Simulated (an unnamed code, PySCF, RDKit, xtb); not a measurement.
# Isomers of InSiH5O4, a sample narrowed down, part 2 of 2

Which of a sample of isomers of InSiH5O4 is the most stable in the gas at 298.15 K, and what are its properties? The sample is small against all isomers, and the most stable one of this formula need not be in it.

xtb, the unnamed code and PySCF; isolated molecules.

## (10) c142c at MP2/def2-TZVPP

The input, input.yaml:

```yaml
crystal:
  periodic: [false, false, false]
  atoms:
    - {symbol: In, position_ang: [1.008670, -2.556536, 0.206840]}
    - {symbol: O, position_ang: [-1.837205, 0.265536, 1.565339]}
    - {symbol: O, position_ang: [0.184519, 1.390588, 0.306100]}
    - {symbol: O, position_ang: [-0.565707, -0.954343, -0.621972]}
    - {symbol: O, position_ang: [0.551982, -1.080964, 1.634561]}
    - {symbol: Si, position_ang: [-0.394055, -0.057782, 0.834785]}
    - {symbol: H, position_ang: [-2.104755, -0.391104, 2.215654]}
    - {symbol: H, position_ang: [-0.043462, 2.152629, 0.845663]}
    - {symbol: H, position_ang: [-0.677087, -0.466717, -1.445443]}
    - {symbol: H, position_ang: [0.075674, -3.969631, 0.486738]}
    - {symbol: H, position_ang: [2.447043, -2.200413, -0.659807]}
basis:
  gaussian: {orbitals: def2-TZVPP}
correlation: {method: mp2, frozen_orbitals: {O: 1, In: 4, Si: 5, H: 0}}
```

Launch:

```bash
$ dft run input.yaml --threads 2 --pin off --max-ram 5220MiB --events-out events.jsonl --progress --plain --runs-dir runs
```

What it wrote:

```text
Warning: RAYON_NUM_THREADS=2 ignored (pool sized by the plan → 2); use --threads N
Functional definition: HF
  name "HF"
  exchange = exact_x
  correlation = 0
1927 factors; integrals over basis functions are off by at most 8.7e-4 eV
mean field evaluation 1: about -21241.5146 eV, gradient 6.5e1 eV
mean field evaluation 2: about -21241.7785 eV, gradient 6.6e1 eV
mean field evaluation 4: about -21249.1608 eV, gradient 4.5e0 eV
mean field evaluation 8: about -21249.2492 eV, gradient 5.8e-1 eV
mean field -21249.24989437 eV, -780.8955303593 hartree, gradient 2.0e-6 eV, S^2 0.000000; 0 other end points of the search recorded, 0 dependent functions left out
13 core orbitals not correlated: weight in the atoms' cores, before any rotation towards them, 1.000 or more for the frozen orbitals, at most 0.000 for the correlated occupied ones
reference -21249.24989437 eV, -780.8955303593 hartree; 23, 23 occupied and 250, 250 virtual orbitals, 1927 factors
second order -37.16389029 eV of doubles, -0.00000000 eV of singles
Total energy: -21286.41378467 eV, -782.2612781370 hartree
```

It took 11 s on 2 threads of Arm Neoverse V2, shared host; peak memory 0.89 GiB.

## (11) c129a at CCSD(T)/def2-SVP

The input, input.yaml:

```yaml
crystal:
  periodic: [false, false, false]
  atoms:
    - symbol: In
      position_ang: [-1.688567, 1.957779, 0.485995]
    - symbol: O
      position_ang: [-2.156741, 0.387453, 1.622995]
    - symbol: O
      position_ang: [-0.779878, 1.246383, -1.257140]
    - symbol: O
      position_ang: [1.374275, -0.352922, -0.448146]
    - symbol: O
      position_ang: [0.725894, 1.938155, 0.663244]
    - symbol: Si
      position_ang: [0.778171, 1.137943, -0.855730]
    - symbol: H
      position_ang: [-1.822727, -0.424400, 1.222884]
    - symbol: H
      position_ang: [-2.261973, 3.549970, 0.605546]
    - symbol: H
      position_ang: [1.705339, 1.816114, -1.794295]
    - symbol: H
      position_ang: [1.700637, -0.916375, -1.154946]
    - symbol: H
      position_ang: [1.274696, 1.595247, 1.378498]
basis:
  gaussian:
    orbitals: def2-SVP
correlation:
  method: ccsd_t
  frozen_orbitals: {O: 1, In: 4, Si: 5, H: 0}
```

Launch:

```bash
$ dft run input.yaml --threads 2 --pin off --max-ram 5220MiB --events-out events.jsonl --progress --plain --runs-dir runs
```

What it wrote, cut to the lines that bear on the results:

```text
Warning: RAYON_NUM_THREADS=2 ignored (pool sized by the plan → 2); use --threads N
Functional definition: HF
  name "HF"
[...]
1276 factors; integrals over basis functions are off by at most 1.0e-3 eV
[...]
mean field -21234.19333176 eV, -780.3422118892 hartree, gradient 1.2e-6 eV, S^2 0.000000; 0 other end points of the search recorded, 0 dependent functions left out
13 core orbitals not correlated: weight in the atoms' cores, before any rotation towards them, 1.000 or more for the frozen orbitals, at most 0.000 for the correlated occupied ones
reference -21234.19333176 eV, -780.3422118892 hartree; 23, 23 occupied and 89, 89 virtual orbitals, 1276 factors
second order -25.47085620 eV of doubles, -0.00000000 eV of singles
cycle   1  -25.45724660 eV  change    1.4e-2 eV  update   1.3e-1
[...]
cycle   9  -26.28587489 eV  change   -7.5e-6 eV  update   3.7e-5
perturbative correction -0.62092612 eV, -0.0228186139 hartree
Total energy: -21261.10013277 eV, -781.3310185880 hartree
```

Wall time 35 s (2 threads of Arm Neoverse V2, shared host); peak memory 0.84 GiB.

## (12) Free energies and the winner

Energies in kcal/mol from c142c; G adds the thermal terms to the CCSD(T)/def2-SVP + MP2/def2-TZVPP - MP2/def2-SVP energy. The columns left of the relaxed level are at the tight-binding geometries.

| label | SMILES | spin | GFN2-xTB | HF/STO-3G | r2SCAN-D4/def2-SVP | PBE0-D4/def2-SVP | HF/def2-SVP | MP2/def2-SVP | CCSD(T)/def2-SVP + MP2/def2-TZVPP - MP2/def2-SVP | G | share at equilibrium | T1 |
| --- | --- | --- | --- | --- | --- | --- | --- | --- | --- | --- | --- | --- |
| c142c | [OH][Si]1([OH])[O][InH2][OH]1 ‡ | singlet | 0.0 | 0.0 | 0.0 | 0.0 | 0.0 | 0.0 | 0.0 | 0.0 | 100.0 % | 0.012 |
| c129a | [OH][SiH]1[O][InH]([OH])[OH]1 ‡ | singlet | 10.7 | 13.0 | 23.2 | 21.7 | 23.9 | 18.6 | 20.9 | 20.8 | < 0.1 % | 0.014 |
| c293a | [OH][InH][Si](O)(O)O | singlet | 29.0 | 52.1 | 36.9 | 29.1 | 41.3 | 38.2 | 31.7 | 31.0 | < 0.1 % | 0.015 |

‡ marks the bonded skeleton alone, with all bonds drawn single: no Lewis structure was assigned that passes a check against the bond lengths.

Lowest found: c142c, `[OH][Si]1([OH])[O][InH2][OH]1` ‡, a singlet. Bond lengths: In1–O4 2.394 Å, In1–O5 2.103 Å, O2–Si6 1.650 Å, O3–Si6 1.647 Å, O4–Si6 1.719 Å, O5–Si6 1.607 Å, O2–H7 0.962 Å, O3–H8 0.961 Å, O4–H9 0.963 Å, In1–H10 1.716 Å, In1–H11 1.717 Å. Some angles: In1–O4–Si6 89.4°, O4–In1–O5 67.8°, In1–O5–Si6 103.7°, O2–Si6–O3 106.1°, O2–Si6–O4 113.0°, O2–Si6–O5 114.8°, O3–Si6–O4 102.8°, O3–Si6–O5 120.9°, O4–Si6–O5 98.5°, In1–O4–H9 135.3°.

```xyz
11

In    1.0087   -2.5565    0.2068
O    -1.8372    0.2655    1.5653
O     0.1845    1.3906    0.3061
O    -0.5657   -0.9543   -0.6220
O     0.5520   -1.0810    1.6346
Si   -0.3941   -0.0578    0.8348
H    -2.1048   -0.3911    2.2157
H    -0.0435    2.1526    0.8457
H    -0.6771   -0.4667   -1.4454
H     0.0757   -3.9696    0.4867
H     2.4470   -2.2004   -0.6598
```

‡ marks the bonded skeleton alone, with all bonds drawn single: no Lewis structure was assigned that passes a check against the bond lengths.

## (13) Density, orbitals and dipole (PBE0/def2-SVPD)

The input, input.yaml:

```yaml
crystal:
  periodic: [false, false, false]
  atoms:
    - {symbol: In, position_ang: [1.008670, -2.556536, 0.206840]}
    - {symbol: O, position_ang: [-1.837205, 0.265536, 1.565339]}
    - {symbol: O, position_ang: [0.184519, 1.390588, 0.306100]}
    - {symbol: O, position_ang: [-0.565707, -0.954343, -0.621972]}
    - {symbol: O, position_ang: [0.551982, -1.080964, 1.634561]}
    - {symbol: Si, position_ang: [-0.394055, -0.057782, 0.834785]}
    - {symbol: H, position_ang: [-2.104755, -0.391104, 2.215654]}
    - {symbol: H, position_ang: [-0.043462, 2.152629, 0.845663]}
    - {symbol: H, position_ang: [-0.677087, -0.466717, -1.445443]}
    - {symbol: H, position_ang: [0.075674, -3.969631, 0.486738]}
    - {symbol: H, position_ang: [2.447043, -2.200413, -0.659807]}
basis:
  gaussian:
    orbitals: def2-SVPD
hamiltonian:
  xc: pbe0
output:
  forces: true
  orbitals: {seedname: orbitals}
```

Launch:

```bash
$ dft run input.yaml --threads 2 --pin off --max-ram 5220MiB --events-out events.jsonl --progress --plain --runs-dir runs
```

What it wrote, cut to the lines that bear on the results:

```text
Warning: RAYON_NUM_THREADS=2 ignored (pool sized by the plan → 2); use --threads N
Functional definition: PBE0
  name "PBE0"
[...]
1935 factors; integrals over basis functions are off by at most 1.0e-3 eV
[...]
mean field -21306.35045017 eV, -782.9939370807 hartree, gradient 2.6e-5 eV, S^2 0.000000; 0 other end points of the search recorded, 0 dependent functions left out
[...]
reference -21306.35050010 eV, -782.9939389158 hartree; 36, 36 occupied and 152, 152 virtual orbitals, 1935 factors
Total energy: -21306.35050010 eV, -782.9939389158 hartree
Atom 0 at     1.008670    -2.556536     0.206840 Å, force     0.100552    -0.160108    -0.043279 eV/Å
Atom 1 at    -1.837205     0.265536     1.565339 Å, force    -0.122757    -0.027911     0.140998 eV/Å
Atom 2 at     0.184519     1.390588     0.306100 Å, force    -0.026305     0.245484     0.045897 eV/Å
Atom 3 at    -0.565707    -0.954343    -0.621972 Å, force    -0.044729     0.119209    -0.143822 eV/Å
Atom 4 at     0.551982    -1.080964     1.634561 Å, force     0.028430    -0.042688     0.085682 eV/Å
Atom 5 at    -0.394055    -0.057782     0.834785 Å, force     0.092966    -0.157799    -0.070641 eV/Å
Atom 6 at    -2.104755    -0.391104     2.215654 Å, force    -0.042840     0.071576    -0.040461 eV/Å
Atom 7 at    -0.043462     2.152629     0.845663 Å, force     0.045502     0.002839    -0.075603 eV/Å
Atom 8 at    -0.677087    -0.466717    -1.445443 Å, force    -0.006771    -0.094955     0.081084 eV/Å
Atom 9 at     0.075674    -3.969631     0.486738 Å, force     0.011716     0.041294    -0.004226 eV/Å
Atom 10 at     2.447043    -2.200413    -0.659807 Å, force    -0.035764     0.003060     0.024373 eV/Å
Dipole moment:    -0.160899    -0.035598    -0.211928 e Å
```

It took 9.3 s on 2 threads of Arm Neoverse V2, shared host; peak memory 0.65 GiB.

## (14) Electronic excitations (TD-CAM-B3LYP/def2-SVPD)

An in-house driver calls PySCF's response routines at TD-CAM-B3LYP/def2-SVPD; it has no typed input.

What it wrote:

```text
coarse grid: 47584 points
cycle   1  E = -782.4256492729  dE = -2.034e+01  |g| = 2.074e+00  |ddm| = 1.581e+01
cycle   2  E = -782.5016217679  dE = -7.597e-02  |g| = 2.161e+00  |ddm| = 1.028e+01
cycle   3  E = -783.3085061350  dE = -8.069e-01  |g| = 3.655e-01  |ddm| = 3.572e+00
cycle   4  E = -783.3291849168  dE = -2.068e-02  |g| = 1.460e-01  |ddm| = 5.749e-01
cycle   5  E = -783.3328538581  dE = -3.669e-03  |g| = 4.261e-02  |ddm| = 1.924e-01
cycle   6  E = -783.3331778945  dE = -3.240e-04  |g| = 3.953e-03  |ddm| = 5.227e-02
cycle   7  E = -783.3331824419  dE = -4.547e-06  |g| = 1.559e-03  |ddm| = 1.233e-02
final grid: 97664 points
cycle   8  E = -783.3331919373  dE =  1.026e-07  |g| = 1.993e-03  |ddm| = 4.148e-03
cycle   9  E = -783.3331913176  dE =  6.197e-07  |g| = 2.741e-03  |ddm| = 3.998e-03
cycle  10  E = -783.3331926439  dE = -1.326e-06  |g| = 6.556e-05  |ddm| = 2.195e-03
cycle  11  E = -783.3331926446  dE = -7.519e-10  |g| = 4.082e-05  |ddm| = 1.319e-04
cycle  12  E = -783.3331926450  dE = -3.531e-10  |g| = 1.102e-05  |ddm| = 6.734e-05
converged SCF energy = -783.3331926450

Static polarisability (au): isotropic 71.460, principal 60.363 73.410 80.608

Singlet excitations
state   eV       nm        f      main configurations
  1   6.0364    205.4   0.00189   H->L 0.87
  2   6.8099    182.1   0.02330   H->L+1 0.68
  3   7.0242    176.5   0.02009   H-1->L 0.90
  4   7.2295    171.5   0.01970   H-2->L 0.82
  5   7.4821    165.7   0.06326   H-1->L+1 0.72
  6   7.5475    164.3   0.17441   H->L+2 0.79
  7   7.7134    160.7   0.08287   H-2->L+1 0.43, H->L+3 0.31
  8   8.0201    154.6   0.08533   H-3->L 0.56, H-4->L+1 0.12

Triplet excitations (Tamm-Dancoff, eV): 5.6408 5.9908 6.5911
```

The roots found:

| excited state | energy (eV) | strength |
| --- | --- | --- |
| 1 | 6.036 | 0.0019 |
| 2 | 6.810 | 0.0233 |
| 3 | 7.024 | 0.0201 |
| 4 | 7.229 | 0.0197 |
| 5 | 7.482 | 0.0633 |
| 6 | 7.548 | 0.1744 |
| 7 | 7.713 | 0.0829 |
| 8 | 8.020 | 0.0853 |

## (15) The cation at the same geometry (PBE0/def2-SVPD)

Edit input.yaml of step 13 so:

```diff
@@ -1 +1,4 @@
+basis:
+  gaussian:
+    orbitals: def2-SVPD
 crystal:
@@ -14,9 +17,7 @@
     - {symbol: H, position_ang: [2.447043, -2.200413, -0.659807]}
-basis:
-  gaussian:
-    orbitals: def2-SVPD
+magnetization:
+  spin_polarized: true
+  initial_magnetization: 1
 hamiltonian:
-  xc: pbe0
-output:
-  forces: true
-  orbitals: {seedname: orbitals}
+  xc: {name: PBE0}
+total_charge: 1
```

Launch:

```bash
$ dft run input.yaml --threads 2 --pin off --max-ram 5220MiB --events-out events.jsonl --progress --plain --runs-dir runs
```

What it wrote:

```text
Warning: RAYON_NUM_THREADS=2 ignored (pool sized by the plan → 2); use --threads N
Functional definition: PBE0
  name "PBE0"
  parameter a = 0.25
  parameter kappa = 0.804
  parameter beta = 0.06672455060314922
  exchange = (1 - a)*pbe_x(kappa = kappa, mu = beta*pi^2/3) + a*exact_x
  correlation = pbe_c(beta = beta)
1720 factors; their error is unknown
mean field evaluation 1: about -21268.2609 eV, gradient 8.7e1 eV
mean field evaluation 2: about -21037.9603 eV, gradient 1.9e2 eV
mean field evaluation 4: about -21293.2012 eV, gradient 2.9e1 eV
mean field evaluation 8: about -21296.2411 eV, gradient 6.7e-1 eV
mean field evaluation 16: about -21296.3977 eV, gradient 1.7e-2 eV
mean field evaluation 32: about -21296.3977 eV, gradient 6.8e-5 eV
mean field -21296.39768864 eV, -782.6281798406 hartree, gradient 6.1e-6 eV, S^2 0.764467; 4 other end points of the search recorded, 0 dependent functions left out
reference -21296.39773754 eV, -782.6281816379 hartree; 36, 35 occupied and 152, 153 virtual orbitals, 1720 factors
Total energy: -21296.39773754 eV, -782.6281816379 hartree
```

It took 23 s on 2 threads of Arm Neoverse V2, shared host; peak memory 0.84 GiB.

Difference from the parent: 9.95 eV.

## (16) The anion at the same geometry (PBE0/def2-SVPD)

Edit input.yaml of step 15 so:

```diff
@@ -1,4 +1 @@
-basis:
-  gaussian:
-    orbitals: def2-SVPD
 crystal:
@@ -17,2 +14,6 @@
     - {symbol: H, position_ang: [2.447043, -2.200413, -0.659807]}
+basis:
+  gaussian:
+    orbitals: def2-SVPD
+total_charge: -1
 magnetization:
@@ -21,3 +22,4 @@
 hamiltonian:
-  xc: {name: PBE0}
-total_charge: 1
+  xc: pbe0
+scf:
+  lower_state_search: off
```

Launch:

```bash
$ dft run input.yaml --threads 2 --pin off --max-ram 5220MiB --events-out events.jsonl --progress --plain --runs-dir runs
```

What it wrote, cut to the lines that bear on the results:

```text
Warning: RAYON_NUM_THREADS=2 ignored (pool sized by the plan → 2); use --threads N
Functional definition: PBE0
  name "PBE0"
[...]
1720 factors; their error is unknown
[...]
mean field -21305.87177404 eV, -782.9763460575 hartree, gradient 1.6e-6 eV, S^2 0.752246; 0 other end points of the search recorded, 0 dependent functions left out
reference -21305.87182137 eV, -782.9763477968 hartree; 37, 36 occupied and 151, 152 virtual orbitals, 1720 factors
Total energy: -21305.87182137 eV, -782.9763477968 hartree
Checks for a lower state left out: stability, starts, cluster_reference, orbital_swaps, neighbouring_geometries, increment
```

Run time: 11 s. Hardware: 2 threads of Arm Neoverse V2, shared host; peak memory 0.74 GiB.

Parent less the species with the added electron: -0.48 eV. The extra electron isn't bound at this geometry, so the number measures the basis, not the molecule.

## (17) The triplet at the same geometry (PBE0/def2-SVPD)

Edit input.yaml of step 16 so:

```diff
@@ -17,9 +17,7 @@
     orbitals: def2-SVPD
-total_charge: -1
 magnetization:
   spin_polarized: true
-  initial_magnetization: 1
+  initial_magnetization: 2
 hamiltonian:
-  xc: pbe0
-scf:
-  lower_state_search: off
+  xc: {name: PBE0}
+total_charge: 0
```

Launch:

```bash
$ dft run input.yaml --threads 2 --pin off --max-ram 5220MiB --events-out events.jsonl --progress --plain --runs-dir runs
```

What it wrote:

```text
Warning: RAYON_NUM_THREADS=2 ignored (pool sized by the plan → 2); use --threads N
Functional definition: PBE0
  name "PBE0"
  parameter a = 0.25
  parameter kappa = 0.804
  parameter beta = 0.06672455060314922
  exchange = (1 - a)*pbe_x(kappa = kappa, mu = beta*pi^2/3) + a*exact_x
  correlation = pbe_c(beta = beta)
1720 factors; their error is unknown
mean field evaluation 1: about -21280.5555 eV, gradient 7.1e1 eV
mean field evaluation 2: about -21098.2910 eV, gradient 1.7e2 eV
mean field evaluation 4: about -21294.7482 eV, gradient 3.5e1 eV
mean field evaluation 8: about -21300.2799 eV, gradient 1.6e0 eV
mean field evaluation 16: about -21300.5275 eV, gradient 1.3e0 eV
mean field evaluation 32: about -21300.0153 eV, gradient 5.8e0 eV
mean field -21300.76818721 eV, -782.7887927006 hartree, gradient 1.7e-5 eV, S^2 2.014722; 7 other end points of the search recorded, 0 dependent functions left out
reference -21300.76823668 eV, -782.7887945186 hartree; 37, 35 occupied and 151, 153 virtual orbitals, 1720 factors
Total energy: -21300.76823668 eV, -782.7887945186 hartree
```

Wall time 32 s (2 threads of Arm Neoverse V2, shared host); peak memory 0.88 GiB.

It lies 5.58 eV above the singlet.

## (18) Summary of results

The summary covers parts 1 to 2.

| quantity | value |
| --- | --- |
| lowest structure found | [OH][Si]1([OH])[O][InH2][OH]1 ‡, singlet |
| next finalist | [OH][SiH]1[O][InH]([OH])[OH]1 ‡, singlet, 20.8 kcal/mol higher in G |
| share at equilibrium, among the finalists | 100.0 % |
| funnel | 17 starts, 12 minima at GFN2-xTB, 7 screening runs, 3 relaxed, 3 ranked |
| dipole moment (PBE0/def2-SVPD) | 1.29 D |
| HOMO energy (PBE0/def2-SVPD) | -8.02 eV |
| LUMO energy (PBE0/def2-SVPD) | -0.85 eV |
| HOMO–LUMO gap (PBE0/def2-SVPD) | 7.17 eV |
| lowest excitation (TD-CAM-B3LYP/def2-SVPD) | 6.04 eV (f = 0.002) |
| strongest of the states computed, same level | 7.55 eV (f = 0.174) |
| lowest triplet excitation, same level, Tamm-Dancoff | 5.64 eV |
| vertical ionisation energy | 9.95 eV |
| vertical electron affinity | -0.48 eV (unbound: the value depends on the basis) |
| vertical triplet less singlet | +5.58 eV |

**Reading.** The lowest structure found is `[OH][Si]1([OH])[O][InH2][OH]1` ‡. The margin of 20.8 kcal/mol over the next finalist is beyond the usual error of the last level; it says nothing of structures that weren't ranked. GFN2-xTB, HF/STO-3G, r2SCAN-D4/def2-SVP, PBE0-D4/def2-SVP, HF/def2-SVP and MP2/def2-SVP already put its bonding pattern lowest among the structures in one piece. Spin-orbit coupling, which matters for elements this heavy, is left out. One minimum inside the window was never screened. The search is not exhaustive (a finite list of starts, one conformer a finalist), so a lower isomer can't be ruled out. Only 5 drawn patterns were tried, so whole families of isomers are missing, and the result ranks this sample alone.

‡ marks the bonded skeleton alone, with all bonds drawn single: no Lewis structure was assigned that passes a check against the bond lengths.
